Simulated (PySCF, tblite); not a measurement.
**C6H10GeSe: geometry, infrared bands and NMR shifts**

What infrared bands and NMR shifts should C6H10GeSe (`C#C/C=[CH]/[Ge@H]([SeH])[CH2]C`) show?

Computed with tblite 0.8.0 and PySCF 2.14.0, with density-fitted response routines of our own, on a single molecule in the gas phase. Atoms are numbered from 0 throughout.

**1. Starting geometry**

18 atoms, charge 0, multiplicity 1; geometry from: force field or distance geometry start.

Bonds of the start (Å): C0–C1 1.22, C1–C2 1.43, C2–C3 1.32, C3–Ge4 1.93, Ge4–Se5 2.36, Ge4–C6 1.92, C6–C7 1.50, C0–H8 1.07, C2–H9 1.08, C3–H10 1.10, Ge4–H11 1.53, Se5–H12 1.55, C6–H13 1.12, C6–H14 1.13, C7–H15 1.12, C7–H16 1.10, C7–H17 1.12.

**2. Geometry optimisation with GFN2-xTB**

What the job is given:

```
{"job": {"kind": "relax", "xc": "GFN2-xTB", "basis": "xTB"}, "charge": 0, "multiplicity": 1}
C      4.514700    -1.001900     0.192800
C      3.413800    -0.692800    -0.242300
C      2.122400    -0.315000    -0.733500
C      1.222100     0.037400     0.162500
Ge    -0.556000     0.562700    -0.365000
Se    -0.690900     2.867800     0.127500
C     -1.763300    -0.467600     0.722700
C     -3.202900    -0.342100     0.315500
H      5.482600    -1.271300     0.556600
H      1.893600    -0.309400    -1.788700
H      1.438000     0.024900     1.238800
H     -0.725600     0.318700    -1.870200
H      0.664500     3.342700     0.703600
H     -1.486400    -1.541600     0.604700
H     -1.597400    -0.162900     1.793700
H     -3.681100    -1.341300     0.485900
H     -3.334000    -0.048500    -0.733800
H     -3.722700     0.346600     1.023300
```

Launch:

```
> OMP_NUM_THREADS=1 python probes_run.py task.json out
```

One launch serves the whole session: the jobs run in the order shown.

The log of the run:

```text
step      E/eV     max force
  0    -624.03042    1.908
  1    -624.15570    4.020
  2    -624.23244    2.376
  3    -624.32601    0.656
  4    -624.36844    0.428
  5    -624.40209    0.651
  6    -624.43028    0.561
  7    -624.45728    0.308
  8    -624.47221    0.341
  9    -624.48698    0.345
 10    -624.49887    0.349
 11    -624.50921    0.220
 12    -624.51679    0.187
 13    -624.52145    0.159
 14    -624.52510    0.167
 15    -624.52815    0.123
 16    -624.53063    0.136
 17    -624.53297    0.111
 18    -624.53540    0.159
 19    -624.53824    0.153
 20    -624.54138    0.180
 21    -624.54457    0.199
 22    -624.54820    0.196
 23    -624.55297    0.194
 24    -624.55878    0.202
 25    -624.56505    0.221
 26    -624.57112    0.185
 27    -624.57606    0.160
 28    -624.57955    0.138
 29    -624.58219    0.142
 30    -624.58457    0.136
 31    -624.58740    0.179
 32    -624.59094    0.172
 33    -624.59452    0.206
 34    -624.59681    0.236
 35    -624.60003    0.167
 36    -624.60266    0.121
 37    -624.60877    0.212
 38    -624.61170    0.237
 39    -624.61546    0.188
 40    -624.61773    0.123
 41    -624.62019    0.121
 42    -624.62229    0.121
 43    -624.62410    0.104
 44    -624.62524    0.157
 45    -624.62660    0.114
 46    -624.62777    0.080
 47    -624.62920    0.056
 48    -624.62959    0.055
 49    -624.63026    0.064
 50    -624.63072    0.062
 51    -624.63130    0.056
 52    -624.63175    0.049
 53    -624.63217    0.050
 54    -624.63258    0.053
 55    -624.63299    0.056
 56    -624.63331    0.047
 57    -624.63358    0.045
 58    -624.63389    0.045
 59    -624.63427    0.056
 60    -624.63466    0.051
 61    -624.63496    0.032
 62    -624.63518    0.037
 63    -624.63539    0.038
 64    -624.63566    0.045
 65    -624.63595    0.039
 66    -624.63616    0.030
 67    -624.63629    0.024
 68    -624.63641    0.028
 69    -624.63656    0.034
 70    -624.63675    0.036
 71    -624.63696    0.033
 72    -624.63713    0.028
 73    -624.63728    0.029
 74    -624.63746    0.037
 75    -624.63774    0.048
 76    -624.63815    0.053
 77    -624.63859    0.057
 78    -624.63901    0.054
 79    -624.63943    0.061
 80    -624.63985    0.049
 81    -624.64025    0.057
 82    -624.64102    0.073
 83    -624.64143    0.058
 84    -624.64195    0.045
 85    -624.64233    0.039
 86    -624.64257    0.033
 87    -624.64263    0.081
 88    -624.64282    0.030
 89    -624.64293    0.023
 90    -624.64315    0.036
 91    -624.64332    0.035
 92    -624.64351    0.037
 93    -624.64367    0.035
 94    -624.64385    0.035
 95    -624.64407    0.035
 96    -624.64430    0.033
 97    -624.64446    0.021
 98    -624.64453    0.018
 99    -624.64457    0.014
100    -624.64459    0.009
```

The steps of the relaxation: (not every step is listed)

| step | energy from step 0 (eV) | largest force (eV/Å) |
| --- | --- | --- |
| 0 | 0.0000 | 1.9076 |
| 1 | -0.1253 | 4.0204 |
| 2 | -0.2020 | 2.3758 |
| 3 | -0.2956 | 0.6564 |
| 4 | -0.3380 | 0.4281 |
| 5 | -0.3717 | 0.6508 |
| 6 | -0.3999 | 0.5615 |
| 7 | -0.4269 | 0.3084 |
| 8 | -0.4418 | 0.3412 |
| 16 | -0.5002 | 0.1364 |
| 24 | -0.5284 | 0.2015 |
| 32 | -0.5605 | 0.1718 |
| 40 | -0.5873 | 0.1234 |
| 48 | -0.5992 | 0.0549 |
| 56 | -0.6029 | 0.0472 |
| 64 | -0.6052 | 0.0455 |
| 72 | -0.6067 | 0.0283 |
| 80 | -0.6094 | 0.0486 |
| 88 | -0.6124 | 0.0303 |
| 95 | -0.6137 | 0.0348 |
| 96 | -0.6139 | 0.0331 |
| 97 | -0.6140 | 0.0206 |
| 98 | -0.6141 | 0.0181 |
| 99 | -0.6141 | 0.0144 |
| 100 | -0.6142 | 0.0087 |

Distances of close pairs at the start and the end, largest changes first:

| bond | before (Å) | after (Å) | change (Å) |
| --- | --- | --- | --- |
| Se5–H12 | 1.547 | 1.435 | -0.112 |
| Ge4–C6 | 1.924 | 1.996 | +0.072 |
| C6–H14 | 1.126 | 1.092 | -0.034 |
| C7–H15 | 1.121 | 1.089 | -0.032 |
| C3–Ge4 | 1.928 | 1.959 | +0.031 |
| C7–H17 | 1.116 | 1.090 | -0.026 |
| C6–H13 | 1.115 | 1.091 | -0.025 |
| C1–C2 | 1.432 | 1.408 | -0.024 |

The next job starts from the end point, and lists it.

**3. Infrared spectrum with GFN2-xTB**

What the job is given:

```
{"job": {"kind": "ir", "xc": "GFN2-xTB", "basis": "xTB"}, "charge": 0, "multiplicity": 1}
C      4.732132    -0.925502     0.028644
C      3.596549    -0.650209    -0.251696
C      2.265442    -0.324240    -0.574724
C      1.352933     0.024272     0.333805
Ge    -0.490617     0.474449    -0.152648
Se    -0.952622     2.709397     0.482433
C     -1.898869    -0.652285     0.701823
C     -3.296092    -0.205157     0.299908
H      5.724198    -1.165573     0.270913
H      2.006589    -0.375038    -1.626970
H      1.636355     0.070764     1.377758
H     -0.593547     0.396007    -1.677776
H      0.371641     3.175994     0.185475
H     -1.737347    -1.693002     0.418035
H     -1.782573    -0.588468     1.785256
H     -4.055123    -0.814616     0.787290
H     -3.429353    -0.285241    -0.778136
H     -3.458455     0.834765     0.584672
```

The log of the run:

```text
mode    cm-1     km/mol
  1      31.6      0.30
  2      40.8      0.15
  3      65.0      1.15
  4      73.7      0.04
  5     103.5      1.70
  6     111.5     16.05
  7     145.3      2.19
  8     160.2      5.01
  9     211.9      3.55
 10     229.1      3.92
 11     251.3      7.54
 12     268.7     19.28
 13     365.5     10.92
 14     401.5     20.59
 15     540.3     46.12
 16     568.4     35.39
 17     593.7    173.98
 18     608.2    119.44
 19     621.0      3.48
 20     649.6     72.08
 21     712.0     41.58
 22     732.7    115.46
 23     735.1      3.80
 24     960.0     25.36
 25     986.2     16.82
 26    1001.5     14.35
 27    1025.9      3.11
 28    1064.9     14.72
 29    1157.5     12.69
 30    1225.9      5.30
 31    1243.8      5.12
 32    1266.0      2.84
 33    1414.4      2.89
 34    1454.2      0.37
 35    1494.0      2.00
 36    1500.0      4.52
 37    1609.6     27.04
 38    1789.7    408.30
 39    2078.1    349.42
 40    2245.0      2.24
 41    2954.6     37.27
 42    2967.3     22.33
 43    2996.3     56.37
 44    3010.4     51.03
 45    3011.2     12.10
 46    3017.7     36.85
 47    3032.1     33.57
 48    3395.2      6.29
```

The strongest bands and the atoms that carry them (share of the mass-weighted mode):

| cm⁻¹ | km/mol | atoms |
| --- | --- | --- |
| 594 | 174.0 | H11 79 % |
| 608 | 119.4 | H11 26 %, H8 24 %, H12 14 %, C3 13 % |
| 650 | 72.1 | H11 44 %, H8 37 % |
| 733 | 115.5 | H13 21 %, H14 20 %, C6 14 %, H11 12 % |
| 1790 | 408.3 | H11 98 % |
| 2078 | 349.4 | H12 99 % |
| 2996 | 56.4 | H17 89 % |
| 3010 | 51.0 | H16 64 %, H15 16 %, H9 11 % |

**4. Shielding tensors: PBE0/pcSseg-1**

Same as in step 3 but for these lines:

```diff
@@ -1,2 +1,2 @@
-{"job": {"kind": "ir", "xc": "GFN2-xTB", "basis": "xTB"}, "charge": 0, "multiplicity": 1}
+{"job": {"kind": "nmr", "xc": "PBE0", "basis": "pcSseg-1"}, "charge": 0, "multiplicity": 1}
 C      4.732132    -0.925502     0.028644
```

With the program's defaults for keys left out, this is: GIAO PBE0/pcSseg-1 NMR shielding, non-relativistic, gas phase.

The log of the run:

```text
coarse grid: 70552 points
cycle   1  E = -4711.7091916355  dE = -8.623e-01  |g| = 1.147e+00  |ddm| = 4.192e+00
cycle   2  E = -4711.6852664814  dE =  2.393e-02  |g| = 1.044e+00  |ddm| = 1.284e+00
cycle   3  E = -4711.8088219640  dE = -1.236e-01  |g| = 1.870e-01  |ddm| = 8.102e-01
cycle   4  E = -4711.8135474582  dE = -4.725e-03  |g| = 4.738e-02  |ddm| = 1.742e-01
cycle   5  E = -4711.8138819382  dE = -3.345e-04  |g| = 1.927e-02  |ddm| = 5.432e-02
cycle   6  E = -4711.8139799426  dE = -9.800e-05  |g| = 4.579e-03  |ddm| = 1.947e-02
cycle   7  E = -4711.8139847279  dE = -4.785e-06  |g| = 1.903e-03  |ddm| = 4.884e-03
final grid: 147080 points
cycle   8  E = -4711.8139586588  dE =  3.074e-06  |g| = 4.026e-03  |ddm| = 4.898e-03
cycle   9  E = -4711.8139428715  dE =  1.579e-05  |g| = 8.893e-03  |ddm| = 8.771e-03
cycle  10  E = -4711.8139626630  dE = -1.979e-05  |g| = 4.463e-04  |ddm| = 6.080e-03
cycle  11  E = -4711.8139627142  dE = -5.118e-08  |g| = 6.110e-05  |ddm| = 4.428e-04
cycle  12  E = -4711.8139627151  dE = -9.732e-10  |g| = 2.039e-05  |ddm| = 7.754e-05
converged SCF energy = -4711.8139627151

GIAO shielding tensors (ppm)
atom      isotropic    diamagn.    paramagn.     s11        s22        s33       span
  0 C       95.734     257.591    -161.858     41.886     46.506    198.808    156.922
  1 C      100.358     249.633    -149.275     -1.845      2.556    300.362    302.207
  2 C       55.365     258.878    -203.512    -58.383     69.210    155.270    213.653
  3 C       29.588     261.287    -231.698    -90.150     20.798    158.117    248.267
  4 Ge    1329.224    2756.570   -1427.346   1309.652   1332.459   1345.560     35.908
  5 Se    2221.029    3000.624    -779.594   2021.506   2098.130   2543.452    521.946
  6 C      169.851     251.540     -81.690    161.362    169.460    178.730     17.368
  7 C      175.366     244.810     -69.444    167.756    171.091    187.252     19.497
  8 H       28.829      33.579      -4.750     24.911     25.167     36.409     11.498
  9 H       25.410      30.752      -5.342     21.649     23.615     30.965      9.317
 10 H       24.604      33.319      -8.716     20.313     23.789     29.709      9.396
 11 H       26.338      30.424      -4.085     20.198     21.610     37.207     17.009
 12 H       31.886      30.847       1.039     20.976     26.990     47.692     26.715
 13 H       30.442      32.266      -1.823     24.660     28.925     37.742     13.082
 14 H       30.387      31.890      -1.503     25.565     28.977     36.619     11.054
 15 H       30.198      26.140       4.057     24.761     26.867     38.964     14.203
 16 H       30.579      28.575       2.005     25.744     28.813     37.181     11.437
 17 H       30.608      28.673       1.935     24.018     32.592     35.214     11.196
```

Wall time 2.1 min (1 thread of Arm Neoverse N1, shared host); peak memory 1.1 GiB.

Shifts follow as δ = σ(reference) − σ, with reference shieldings (ppm) from runs at the same level and on the same kind of geometry: 1H TMS 31.72, 13C TMS 186.9, 77Se Me2Se 1758, 73Ge GeMe4 1331. The references are single molecules in the gas phase. Atoms listed in one row are averaged.

| atoms | environment | σ (ppm) | δ (ppm) |
| --- | --- | --- | --- |
| C3 | alkene CH | 29.6 | 157.3 |
| C2 | alkene CH | 55.4 | 131.6 |
| C0 | terminal alkyne carbon | 95.7 | 91.2 |
| C1 | alkyne carbon | 100.4 | 86.6 |
| C6 | sp3 CH2 bonded to Ge | 169.9 | 17.1 |
| C7 | methyl carbon | 175.4 | 11.6 |
| H10 | hydrogen on an alkene CH | 24.60 | 7.11 |
| H9 | hydrogen on an alkene CH | 25.41 | 6.31 |
| H11 | hydrogen on a germanium bonded to 2 C, Se | 26.34 | 5.38 |
| H8 | hydrogen on a terminal alkyne carbon | 28.83 | 2.89 |
| H14 | hydrogen on an sp3 CH2 bonded to Ge | 30.39 | 1.33 |
| H13 | hydrogen on an sp3 CH2 bonded to Ge | 30.44 | 1.27 |
| H15, H16, H17 | hydrogen on a methyl carbon | 30.46 | 1.26 |
| H12 | hydrogen on a selenium bonded to Ge | 31.89 | -0.17 |
| Ge4 | germanium bonded to 2 C, Se, H | 1329 | 2 |
| Se5 | selenium bonded to Ge, H | 2221 | -463 |

Charges from the same density, by scheme (e):

| atoms | Mulliken | IAO | Hirshfeld | ESP fit |
| --- | --- | --- | --- | --- |
| C0 | -0.34 | -0.23 | -0.10 | -0.34 |
| C1 | 0.32 | -0.02 | -0.04 | -0.12 |
| C2 | -0.17 | -0.14 | -0.03 | 0.15 |
| C3 | -0.41 | -0.37 | -0.12 | -0.35 |
| Ge4 | 0.67 | 0.67 | 0.34 | -0.06 |
| Se5 | -0.38 | -0.24 | -0.12 | -0.31 |
| C6 | -0.51 | -0.48 | -0.14 | 0.34 |
| C7 | -0.27 | -0.41 | -0.12 | -0.56 |

Mayer bond orders: C0–C1 2.36, C1–C2 1.13, C2–C3 1.77, C3–Ge4 0.89, Ge4–Se5 0.97, Ge4–C6 0.97, C6–C7 1.04.

Orbitals, density, ELF and potential are computed afterwards from the orbital file.

Frontier orbitals at PBE0/pcSseg-1, with the share of their density that lies nearest to each atom:

| orbital | energy (eV) | lies on |
| --- | --- | --- |
| HOMO | -6.74 | Se5 75 %; H12 10 % |
| LUMO | -1.44 | C3 26 %; C2 21 %; C0 16 % |

ELF in a plane through or near 9 of the atoms.

Values, 10 rows by 14 columns:
```
0.00 0.00 0.00 0.00 0.00 0.00 0.00 0.00 0.00 0.00 0.00 0.00 0.00 0.00
0.00 0.00 0.00 0.00 0.00 0.00 0.00 0.00 0.00 0.00 0.00 0.00 0.00 0.00
0.00 0.00 0.00 0.00 0.00 0.00 0.00 0.00 0.11 0.00 0.00 0.00 0.00 0.00
0.00 0.00 0.08 0.40 0.21 0.03 0.03 0.05 1.00 0.08 0.88 0.02 0.00 0.00
0.00 0.22 0.99 0.24 0.66 0.50 0.61 0.19 0.22 0.84 0.99 0.30 0.00 0.00
0.00 0.00 0.32 0.76 0.62 0.79 0.77 0.45 0.54 0.56 0.96 0.01 0.00 0.00
0.00 0.00 0.01 0.15 0.03 0.45 0.16 0.59 0.63 0.02 0.71 0.00 0.00 0.00
0.00 0.00 0.00 0.00 0.00 0.00 0.73 0.73 0.32 0.67 0.00 0.00 0.00 0.00
0.00 0.00 0.00 0.00 0.00 0.00 0.82 0.61 0.68 0.37 0.00 0.00 0.00 0.00
0.00 0.00 0.00 0.00 0.00 0.00 0.00 0.00 0.01 0.00 0.00 0.00 0.00 0.00
```
The map spans 16.7 Å across and 11.6 Å up, centred on the molecule. Atoms in the plane (x, y in Å): C0 (-4.8, 0.6), C3 (-1.3, -0.1), C6 (1.9, 0.8), C7 (3.3, 0.5), H8 (-5.8, 0.8), H12 (-0.1, -3.2), H13 (1.6, 1.8), H15 (4.0, 1.2), H17 (3.5, -0.5).

On the surface of density 0.002 e/bohr³ the electrostatic potential runs from -0.88 V near Se5 to 1.38 V near H8.

**5. Outcome**

| quantity | value |
| --- | --- |
| strongest single infrared mode (GFN2-xTB) | 1790 cm⁻¹, 408 km/mol |
| zero-point energy (GFN2-xTB) | 80.2 kcal/mol |
| 13C shifts against TMS (PBE0/pcSseg-1) | 157.3, 131.6, 91.2, 86.6, 17.1, 11.6 ppm |
| 1H shifts against TMS (PBE0/pcSseg-1, means over atoms taken as alike) | 7.11, 6.31, 5.38, 2.89, 1.33, 1.27, 1.26, -0.17 ppm |
| 73Ge shifts against GeMe4 (PBE0/pcSseg-1) | 2 ppm |
| 77Se shifts against Me2Se (PBE0/pcSseg-1) | -463 ppm |
| surface potential, least and greatest | -0.88 V and 1.38 V |

The optimisation took 100 steps and gained 0.614 eV; among the close pairs (by a distance rule), Se5–H12 changed most, from 1.547 to 1.435 Å. All 48 modes are real, so the xTB geometry is a minimum. The strongest single mode, at 1790 cm⁻¹, moves mainly H11. GFN2-xTB is a fitted tight-binding method: band positions and strengths are rough. Its intensities can rank the bands wrongly. At PBE0/pcSseg-1: The largest span, 522 ppm, is at Se5, where the paramagnetic term is -780 ppm. By nearest atom (PBE0/pcSseg-1), the HOMO sits on Se5 75 %; H12 10 % and the LUMO on C3 26 %; C2 21 %. Spin-orbit coupling is left out, which matters for shieldings and couplings at and beside the heavy atoms.
